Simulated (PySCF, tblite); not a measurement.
# C₂H₅Cl₃Si: Lewis adducts, NMR shifts

Aim: compute the Lewis adducts, NMR shifts of C₂H₅Cl₃Si (`CC[Si](Cl)(Cl)Cl`).

Computed with tblite 0.8.0 and PySCF 2.14.0 and routines of our own; the level stands in each step. Atoms count from 0.

### 1 The system as given

11 atoms, charge 0, multiplicity 1; geometry from: start built from the parent or by distance geometry.

### 2 Optimising the geometry with GFN2-xTB

Job settings and geometry (Å):

```
{"job": {"kind": "relax", "xc": "GFN2-xTB", "basis": "xTB"}, "charge": 0, "multiplicity": 1}
C     -1.136000    -0.285400     0.702600
C     -0.510100    -0.134100    -0.686300
Si     1.299400     0.310200    -0.278200
Cl     1.559800     2.301600    -0.907800
Cl     1.598700     0.168500     1.807300
Cl     2.490000    -1.027500    -1.326200
H     -2.244800    -0.357800     0.650100
H     -0.664200    -1.163800     1.186400
H     -0.799600     0.613800     1.277000
H     -1.009500     0.662900    -1.231200
H     -0.572800    -1.083000    -1.245600
```

Launch:

```console
> OMP_NUM_THREADS=1 python redox_run.py task.json out
```

One launch serves the whole session: the jobs run in the order shown.

What it wrote:

```text
step      E/eV     max force
  0    -607.20272    1.340
  1    -607.30415    1.077
  2    -607.44263    0.865
  3    -607.47414    0.627
  4    -607.52895    0.630
  5    -607.54926    0.631
  6    -607.60593    0.469
  7    -607.62831    0.328
  8    -607.64064    0.247
  9    -607.64913    0.262
 10    -607.65872    0.295
 11    -607.66520    0.246
 12    -607.66979    0.171
 13    -607.67386    0.180
 14    -607.67832    0.249
 15    -607.68249    0.187
 16    -607.68504    0.107
 17    -607.68616    0.082
 18    -607.68701    0.095
 19    -607.68807    0.103
 20    -607.68910    0.122
 21    -607.68981    0.081
 22    -607.69012    0.038
 23    -607.69027    0.033
 24    -607.69042    0.048
 25    -607.69063    0.060
 26    -607.69088    0.055
 27    -607.69110    0.039
 28    -607.69127    0.038
 29    -607.69143    0.042
 30    -607.69165    0.051
 31    -607.69188    0.049
 32    -607.69206    0.032
 33    -607.69218    0.033
 34    -607.69230    0.033
 35    -607.69244    0.038
 36    -607.69258    0.035
 37    -607.69268    0.030
 38    -607.69277    0.028
 39    -607.69287    0.029
 40    -607.69299    0.037
 41    -607.69310    0.028
 42    -607.69317    0.024
 43    -607.69324    0.023
 44    -607.69334    0.034
 45    -607.69347    0.044
 46    -607.69361    0.036
 47    -607.69372    0.023
 48    -607.69380    0.027
 49    -607.69390    0.033
 50    -607.69398    0.025
 51    -607.69403    0.013
 52    -607.69404    0.007
 53    -607.68841    0.378
 54    -607.69516    0.198
 55    -607.69883    0.157
 56    -607.69948    0.083
 57    -607.69981    0.044
 58    -607.69998    0.036
 59    -607.70011    0.040
 60    -607.70018    0.023
 61    -607.70023    0.022
 62    -607.70028    0.019
 63    -607.70032    0.022
 64    -607.70036    0.020
 65    -607.70043    0.028
 66    -607.70053    0.046
 67    -607.70071    0.054
 68    -607.70096    0.057
 69    -607.70129    0.059
 70    -607.70167    0.059
 71    -607.70207    0.068
 72    -607.70243    0.061
 73    -607.70275    0.048
 74    -607.70309    0.053
 75    -607.70352    0.066
 76    -607.70413    0.094
 77    -607.70485    0.081
 78    -607.70561    0.079
 79    -607.70644    0.087
 80    -607.70765    0.136
 81    -607.70980    0.211
 82    -607.71280    0.277
 83    -607.70044    0.319
 84    -607.71592    0.153
 85    -607.71710    0.086
 86    -607.71883    0.100
 87    -607.71925    0.074
 88    -607.72011    0.046
 89    -607.72045    0.060
 90    -607.72126    0.089
 91    -607.72192    0.097
 92    -607.72272    0.085
 93    -607.72349    0.056
 94    -607.72403    0.049
 95    -607.72432    0.045
 96    -607.72455    0.049
 97    -607.72486    0.049
 98    -607.72539    0.054
 99    -607.72625    0.074
100    -607.72727    0.074
101    -607.72801    0.057
102    -607.72840    0.061
103    -607.72872    0.055
104    -607.72924    0.062
105    -607.73007    0.080
106    -607.73122    0.126
107    -607.73196    0.110
108    -607.73243    0.089
109    -607.73300    0.050
110    -607.73316    0.023
111    -607.73320    0.019
112    -607.73323    0.017
113    -607.73326    0.014
114    -607.73329    0.008
```

Along the way: (not every step is listed)

```tsv
step	energy from step 0 (eV)	largest force (eV/Å)
0	0.0000	1.3397
1	-0.1014	1.0766
2	-0.2399	0.8653
3	-0.2714	0.6273
4	-0.3262	0.6295
5	-0.3465	0.6312
6	-0.4032	0.4690
7	-0.4256	0.3277
8	-0.4379	0.2471
18	-0.4843	0.0953
28	-0.4886	0.0382
38	-0.4900	0.0276
48	-0.4911	0.0272
58	-0.4973	0.0364
68	-0.4982	0.0571
78	-0.5029	0.0792
88	-0.5174	0.0465
98	-0.5227	0.0545
108	-0.5297	0.0886
109	-0.5303	0.0502
110	-0.5304	0.0228
111	-0.5305	0.0190
112	-0.5305	0.0167
113	-0.5305	0.0145
114	-0.5306	0.0081
```

Distances of close pairs at the start and the end, largest changes first:

```tsv
bond	before (Å)	after (Å)	change (Å)
Si2–Cl4	2.112	2.022	-0.089
Si2–Cl3	2.105	2.022	-0.083
Si2–Cl5	2.075	2.025	-0.050
C0–H8	1.119	1.087	-0.032
C0–H6	1.112	1.087	-0.025
C0–H7	1.108	1.087	-0.021
C1–H10	1.103	1.092	-0.012
C1–H9	1.087	1.092	+0.005
```

The final coordinates are the input of the step that follows.

### 3 Infrared spectrum with GFN2-xTB

Job settings and geometry (Å):

```
{"job": {"kind": "ir", "xc": "GFN2-xTB", "basis": "xTB"}, "charge": 0, "multiplicity": 1}
C     -1.321548     0.047817     0.640195
C     -0.394648    -0.383790    -0.497215
Si     1.398743     0.236160    -0.295272
Cl     1.433579     2.256993    -0.237555
Cl     2.193560    -0.475950     1.422688
Cl     2.522804    -0.401846    -1.854629
H     -2.325823    -0.334614     0.474360
H     -0.962953    -0.333494     1.592630
H     -1.375020     1.131423     0.704549
H     -0.802594    -0.020705    -1.442372
H     -0.399352    -1.473625    -0.559978
```

What it wrote:

```text
mode    cm-1     km/mol
  1      44.0      0.11
  2      95.0      0.45
  3     117.1      0.24
  4     141.9      8.94
  5     157.2     13.04
  6     178.9     17.25
  7     246.3      3.78
  8     301.4      9.20
  9     408.4     12.24
 10     502.6     55.46
 11     515.4     92.48
 12     704.3     73.83
 13     740.4     73.15
 14     991.0     22.53
 15    1026.1     10.26
 16    1071.4     26.06
 17    1232.0      3.89
 18    1288.9     10.15
 19    1419.5      5.42
 20    1466.3      6.17
 21    1503.4      4.22
 22    1505.4      5.94
 23    2972.3     19.25
 24    2986.9     18.92
 25    3037.3     36.18
 26    3045.1     27.86
 27    3049.3     13.38
ZPE 183.913  H(298)-E 210.055  G(298)-E 92.119 kJ/mol  S 395.56 J/(mol K)
```

The strongest bands and the atoms that carry them (share of the mass-weighted mode):

```tsv
cm⁻¹	km/mol	atoms
503	55.5	Si2 60 %, Cl4 19 %, Cl3 18 %
515	92.5	Si2 67 %, Cl5 23 %
704	73.8	C1 40 %, Si2 39 %
740	73.2	H9 30 %, H10 29 %, C1 18 %
991	22.5	H9 25 %, H10 25 %, H8 17 %, H7 17 %
1071	26.1	C1 43 %, C0 33 %
3037	36.2	H6 83 %
3045	27.9	H8 46 %, H7 45 %
```

### 4 Relaxing the molecule at PBE0-D3(BJ)/ma-def2-SVP

The job, as its differences from that of step 3:

```diff
@@ -1,2 +1,2 @@
-{"job": {"kind": "ir", "xc": "GFN2-xTB", "basis": "xTB"}, "charge": 0, "multiplicity": 1}
+{"job": {"xc": "PBE0", "basis": "ma-def2-SVP", "d3": "d3bj", "grid": 1, "kind": "geom"}, "charge": 0, "multiplicity": 1}
 C     -1.321548     0.047817     0.640195
```

What it wrote:

```text
step   0  E = -1748.26156732  max force = 0.032330
step   1  E = -1748.26502530  max force = 0.004811
step   2  E = -1748.26532669  max force = 0.001792
step   3  E = -1748.26534755  max force = 0.001557
step   4  E = -1748.26535910  max force = 0.000239
optimisation converged
```

It took 38 s on 1 thread of Arm Neoverse V2, shared host; peak memory 0.56 GiB.

Along the way:

```tsv
step	energy from step 0 (eV)	largest force component (eV/Å)
0	0.0000	1.6625
1	-0.0941	0.2474
2	-0.1023	0.0921
3	-0.1029	0.0801
4	-0.1032	0.0123
```

Close pairs (by a distance rule), those that changed most:

```tsv
bond	before (Å)	after (Å)	change (Å)
C1–Si2	1.908	1.856	-0.052
Si2–Cl3	2.022	2.061	+0.039
Si2–Cl4	2.022	2.061	+0.039
Si2–Cl5	2.025	2.060	+0.035
C0–H7	1.087	1.100	+0.014
C0–H8	1.087	1.100	+0.013
C0–H6	1.087	1.100	+0.013
C1–H9	1.092	1.104	+0.012
```

The end geometry stands in the next job.

```tsv
at the end point	value
rotational constants (GHz, main isotopes)	1.415, 1.176, 1.083
dipole moment (D)	2.56
```

### 5 Single point (C2H5Cl3Si): wB97X-D3(BJ)/ma-def2-SVP

Geometry: PBE0-D3(BJ)/ma-def2-SVP.

Job settings and geometry (Å):

```
{"job": {"kind": "sp", "xc": "wB97X", "basis": "ma-def2-SVP", "d3": "d3bj", "grid": 2}, "charge": 0, "multiplicity": 1}
C     -1.340376     0.095329     0.619576
C     -0.399383    -0.353847    -0.494877
Si     1.368998     0.166654    -0.279462
Cl     1.524606     2.219204    -0.170230
Cl     2.166941    -0.615492     1.452406
Cl     2.523875    -0.479087    -1.858859
H     -2.362803    -0.265814     0.433319
H     -1.023802    -0.294412     1.598674
H     -1.383462     1.192149     0.694805
H     -0.720780     0.038610    -1.475142
H     -0.386244    -1.453200    -0.591901
```

What it wrote:

```text
coarse grid: 11768 points
cycle   1  E = -1748.7664914511  dE =  6.045e-01  |g| = 4.698e-01  |ddm| = 3.372e+00
cycle   2  E = -1748.7982682162  dE = -3.178e-02  |g| = 3.785e-01  |ddm| = 1.474e+00
cycle   3  E = -1748.8376748641  dE = -3.941e-02  |g| = 2.562e-02  |ddm| = 6.354e-01
cycle   4  E = -1748.8379739455  dE = -2.991e-04  |g| = 1.075e-02  |ddm| = 7.931e-02
cycle   5  E = -1748.8380097488  dE = -3.580e-05  |g| = 2.777e-03  |ddm| = 1.945e-02
cycle   6  E = -1748.8380133098  dE = -3.561e-06  |g| = 7.332e-04  |ddm| = 8.510e-03
final grid: 96440 points
cycle   7  E = -1749.0208938220  dE = -1.625e-05  |g| = 3.124e-03  |ddm| = 2.078e-02
cycle   8  E = -1749.0208953192  dE = -1.497e-06  |g| = 1.856e-03  |ddm| = 6.296e-03
cycle   9  E = -1749.0208961100  dE = -7.908e-07  |g| = 2.016e-04  |ddm| = 2.576e-03
cycle  10  E = -1749.0208961212  dE = -1.122e-08  |g| = 5.648e-05  |ddm| = 3.707e-04
cycle  11  E = -1749.0208961223  dE = -1.101e-09  |g| = 8.454e-06  |ddm| = 1.575e-04
converged SCF energy = -1749.0208961223
```

Run time: 5.8 s. Hardware: 1 thread of Arm Neoverse V2, shared host; peak memory 0.75 GiB.

### 6 Geometry optimisation with GFN2-xTB

This step treats C2H6Cl3Si−, `CC[SiH-](Cl)(Cl)Cl`.

Job settings and geometry (Å):

```
{"job": {"kind": "relax", "xc": "GFN2-xTB", "basis": "xTB"}, "charge": -1, "multiplicity": 1}
C     -1.324100     0.089200     0.614300
C     -0.410100    -0.345200    -0.517900
Si     1.386400     0.159000    -0.276300
Cl     1.522100     2.233800    -0.190800
Cl     2.163700    -0.619300     1.463700
Cl     2.512900    -0.480800    -1.867600
H     -2.362400    -0.260000     0.422300
H     -1.012400    -0.285400     1.603700
H     -1.374500     1.185300     0.693600
H     -0.730100     0.035900    -1.469800
H     -0.393200    -1.457200    -0.598800
H      2.703900     0.806500    -0.101300
```

What it wrote:

```text
step      E/eV     max force
  0    -624.68421    6.819
  1    -625.85853    4.091
  2    -627.02711    1.521
  3    -627.40717    0.811
  4    -627.51937    0.715
  5    -627.57032    0.735
  6    -627.64854    0.719
  7    -627.74956    0.735
  8    -627.82573    0.715
  9    -627.85780    0.422
 10    -627.86613    0.149
 11    -627.86836    0.129
 12    -627.87180    0.219
 13    -627.87350    0.191
 14    -627.87485    0.086
 15    -627.87550    0.062
 16    -627.87608    0.074
 17    -627.87657    0.076
 18    -627.87698    0.044
 19    -627.87724    0.036
 20    -627.87745    0.046
 21    -627.87770    0.047
 22    -627.87800    0.050
 23    -627.87825    0.039
 24    -627.87841    0.031
 25    -627.87853    0.028
 26    -627.87869    0.037
 27    -627.87888    0.047
 28    -627.87905    0.034
 29    -627.87917    0.029
 30    -627.87927    0.035
 31    -627.87936    0.028
 32    -627.87942    0.023
 33    -627.87946    0.015
 34    -627.87948    0.016
 35    -627.87950    0.020
 36    -627.87954    0.023
 37    -627.87959    0.019
 38    -627.87963    0.017
 39    -627.87968    0.022
 40    -627.87978    0.040
 41    -627.87997    0.061
 42    -627.88033    0.083
 43    -627.88080    0.078
 44    -627.88125    0.053
 45    -627.88161    0.047
 46    -627.88183    0.048
 47    -627.88206    0.042
 48    -627.88221    0.029
 49    -627.88231    0.029
 50    -627.88241    0.033
 51    -627.88260    0.050
 52    -627.88297    0.069
 53    -627.88369    0.101
 54    -627.88517    0.163
 55    -627.88747    0.302
 56    -627.89179    0.301
 57    -627.90936    0.432
 58    -627.94131    0.470
 59    -627.94444    0.442
 60    -627.96166    0.415
 61    -627.97737    0.281
 62    -627.98603    0.189
 63    -627.99333    0.197
 64    -627.99951    0.196
 65    -628.00515    0.190
 66    -628.00831    0.143
 67    -628.01035    0.105
 68    -628.01177    0.094
 69    -628.01267    0.093
 70    -628.01377    0.083
 71    -628.01506    0.100
 72    -628.01604    0.110
 73    -628.01676    0.066
 74    -628.01708    0.038
 75    -628.01720    0.021
 76    -628.01727    0.022
 77    -628.01734    0.016
 78    -628.01737    0.014
 79    -628.01740    0.014
 80    -628.01741    0.012
 81    -628.01743    0.011
 82    -628.01746    0.012
 83    -628.01747    0.013
 84    -628.01749    0.014
 85    -628.01751    0.014
 86    -628.01754    0.012
 87    -628.01758    0.014
 88    -628.01763    0.015
 89    -628.01766    0.014
 90    -628.01768    0.013
 91    -628.01770    0.012
 92    -628.01772    0.011
 93    -628.01775    0.015
 94    -628.01777    0.013
 95    -628.01778    0.006
```

The steps of the relaxation: (not every step is listed)

```tsv
step	energy from step 0 (eV)	largest force (eV/Å)
0	0.0000	6.8187
1	-1.1743	4.0913
2	-2.3429	1.5208
3	-2.7230	0.8112
4	-2.8352	0.7149
5	-2.8861	0.7348
6	-2.9643	0.7191
7	-3.0653	0.7353
8	-3.1415	0.7148
16	-3.1919	0.0742
24	-3.1942	0.0314
32	-3.1952	0.0232
40	-3.1956	0.0397
48	-3.1980	0.0291
56	-3.2076	0.3012
64	-3.3153	0.1955
72	-3.3318	0.1105
80	-3.3332	0.0121
88	-3.3334	0.0151
90	-3.3335	0.0128
91	-3.3335	0.0121
92	-3.3335	0.0109
93	-3.3335	0.0151
94	-3.3336	0.0129
95	-3.3336	0.0064
```

Close pairs (by a distance rule), those that changed most:

```tsv
bond	before (Å)	after (Å)	change (Å)
Si2–Cl4	2.059	2.284	+0.226
Si2–Cl3	2.081	2.284	+0.203
C1–Si2	1.881	1.914	+0.032
C1–H10	1.115	1.092	-0.023
Si2–H11	1.478	1.456	-0.022
C0–H6	1.112	1.091	-0.021
C1–H9	1.074	1.091	+0.017
C0–H7	1.103	1.088	-0.015
```

The next job starts from the end point, and lists it.

### 7 Harmonic vibrations with GFN2-xTB

Job settings and geometry (Å):

```
{"job": {"kind": "ir", "xc": "GFN2-xTB", "basis": "xTB"}, "charge": -1, "multiplicity": 1}
C     -1.154850     0.173268     0.713979
C     -0.324626    -0.292442    -0.474544
Si     1.500156     0.249891    -0.276708
Cl     1.069363     2.248402    -1.295593
Cl     1.932079    -1.548471     1.064099
Cl     2.696357    -0.426328    -1.801561
H     -2.196166    -0.136874     0.612332
H     -0.757018    -0.248499     1.634712
H     -1.123202     1.258398     0.790121
H     -0.748303     0.126598    -1.388870
H     -0.388986    -1.379840    -0.546116
H      2.177525     1.037868     0.743245
```

What it wrote:

```text
mode    cm-1     km/mol
  1      27.5      0.14
  2      74.8      1.04
  3     114.7      4.54
  4     162.7      0.02
  5     195.0      0.91
  6     209.3     87.79
  7     219.3     26.12
  8     241.8    161.46
  9     267.6      1.77
 10     296.1     21.20
 11     434.1     10.07
 12     508.7    190.12
 13     699.5     75.67
 14     777.8     51.06
 15     972.4    216.09
 16    1010.1     67.43
 17    1029.3      9.36
 18    1080.4     19.21
 19    1248.5     12.80
 20    1298.1      4.61
 21    1410.2      2.02
 22    1478.6      9.36
 23    1516.4      0.10
 24    1516.7      0.08
 25    2270.1    153.56
 26    2967.6     66.12
 27    2972.9     75.32
 28    2982.3     38.53
 29    3022.2     55.38
 30    3028.0     23.40
ZPE 203.560  H(298)-E 231.600  G(298)-E 109.979 kJ/mol  S 407.92 J/(mol K)
```

Which atoms move in the most intense modes:

```tsv
cm⁻¹	km/mol	atoms
209	87.8	Si2 30 %, H7 13 %, H6 13 %, H8 12 %
242	161.5	Si2 40 %, Cl3 20 %, Cl4 19 %, C1 10 %
509	190.1	H11 54 %, Si2 29 %
700	75.7	C1 41 %, Si2 36 %
972	216.1	H11 96 %
1010	67.4	H10 28 %, H9 25 %, H8 15 %, H7 13 %
2270	153.6	H11 97 %
2973	75.3	H6 52 %, H9 32 %
```

[end of part 1 of 3]
